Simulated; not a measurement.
# Ca2Cu6P5 (I4/mmm): a single-point run

Aim: a sound single-point run of Ca2Cu6P5 (I4/mmm). The structure is shown as the input types it.

Program: an electronic-structure code. Level of theory: DFT PBE, scalar-relativistic, plane waves, PAW. These are calculated values, not measurements.

### Step 1. The starting structure

Symmetry: I4/mmm, No. 139, tetragonal system. The conventional cell has a = 4.017 Å, b = 4.017 Å, c = 24.648 Å, α = 90.00°, β = 90.00°, γ = 90.00°. Ca (site symmetry 4mm) is surrounded by 8 P at 3.04 to 3.08 Å and 8 Cu at 3.09 to 3.20 Å. Around Cu (site symmetry -4m2) lie 4 P at 2.39 Å. Cu (site symmetry 2mm) has 4 P at 2.38 to 2.41 Å and 1 Cu at 2.65 Å as nearest neighbours. P (site symmetry 4mm) has 1 P at 2.27 Å and 4 Cu at 2.39 Å and 4 Ca at 3.08 Å as nearest neighbours. Around P (site symmetry 4/mmm) lie 8 Cu at 2.41 Å. Around P (site symmetry 4mm) lie 1 P at 2.27 Å and 4 Cu at 2.38 Å and 4 Ca at 3.04 Å.

Coordinates:

```cif
data_structure
_symmetry_space_group_name_H-M 'I4/mmm'
_symmetry_Int_Tables_number 139
_cell_length_a 4.0173
_cell_length_b 4.0173
_cell_length_c 24.6479
_cell_angle_alpha 90.000
_cell_angle_beta 90.000
_cell_angle_gamma 90.000
_cell_volume 397.79
loop_
_atom_site_label
_atom_site_type_symbol
_atom_site_symmetry_multiplicity
_atom_site_Wyckoff_symbol
_atom_site_fract_x
_atom_site_fract_y
_atom_site_fract_z
_atom_site_occupancy
Ca1 Ca 4 e 0.50000 0.50000 0.14895 1
Cu1 Cu 4 d 0.00000 0.50000 0.25000 1
Cu2 Cu 8 g 0.00000 0.50000 0.44628 1
P1 P 4 e 0.50000 0.50000 0.30244 1
P2 P 2 b 0.50000 0.50000 0.00000 1
P3 P 4 e 0.50000 0.50000 0.39442 1
```

### Step 2. The calculation

input.yaml reads:

```yaml
crystal:
  lattice:
    - [-2.0086686631, 2.0086686631, 12.3239294346]
    - [2.0086686631, -2.0086686631, 12.3239294346]
    - [2.0086686631, 2.0086686631, -12.3239294346]
  atoms:
    - { symbol: Ca, position: [0.6489489811, 0.6489489811, 0.0] }
    - { symbol: Ca, position: [0.3510510189, 0.3510510189, 0.0] }
    - { symbol: Cu, position: [0.75, 0.25, 0.5] }
    - { symbol: Cu, position: [0.9462807509, 0.4462807509, 0.5] }
    - { symbol: Cu, position: [0.4462807509, 0.9462807509, 0.5] }
    - { symbol: Cu, position: [0.0537192491, 0.5537192491, 0.5] }
    - { symbol: Cu, position: [0.5537192491, 0.0537192491, 0.5] }
    - { symbol: Cu, position: [0.25, 0.75, 0.5] }
    - { symbol: P, position: [0.8024403501, 0.8024403501, 0.0] }
    - { symbol: P, position: [0.5, 0.5, 0.0] }
    - { symbol: P, position: [0.1975596499, 0.1975596499, 0.0] }
    - { symbol: P, position: [0.8944200897, 0.8944200897, 0.0] }
    - { symbol: P, position: [0.1055799103, 0.1055799103, 0.0] }
basis:
  ecutwfc: 420
  ecutrho_ratio: 4
kpoints:
  mp_grid: { grid: [8, 8, 8] }
hamiltonian:
  xc: pbe
scf:
  occupations: { method: gaussian, width: 0.05 }
  max_iter: 60
output:
  forces: true
  stress: true
magnetization:
  spin_polarized: true
  initial_magnetization: 40
```

Launch:

```sh
dft run input.yaml --threads 8 --pin off --max-ram 14336MiB --backend cpu --events-out ev --progress --plain --runs-dir out
```

**Question.** How will this run end, and is anything wrong with its input?

The program finished normally, with warnings (seeded moment not kept). Its log warns: «the starting moments were not kept: the SCF closed with an absolute magnetisation of 5.8e-6 μB, where they sum to 40 μB in size (13 sites) ...»

Look at the input: magnetization.spin_polarized is true; magnetization.initial_magnetization is 40. Such a setting often spoils a run (unrealistic starting moment). The run ends with a total moment of 0.00 μB. It still converged here, which does not make the setting sound.

Run again and compare: delete magnetization.spin_polarized and magnetization.initial_magnetization (the default then holds).

Run time: the run behind this (13 atoms in its input) took 22 s of wall time on 8 threads of Intel Xeon 6975P-C (Granite Rapids), with a peak memory of 2.3 GiB. The host was shared with other jobs. The program was a development build.
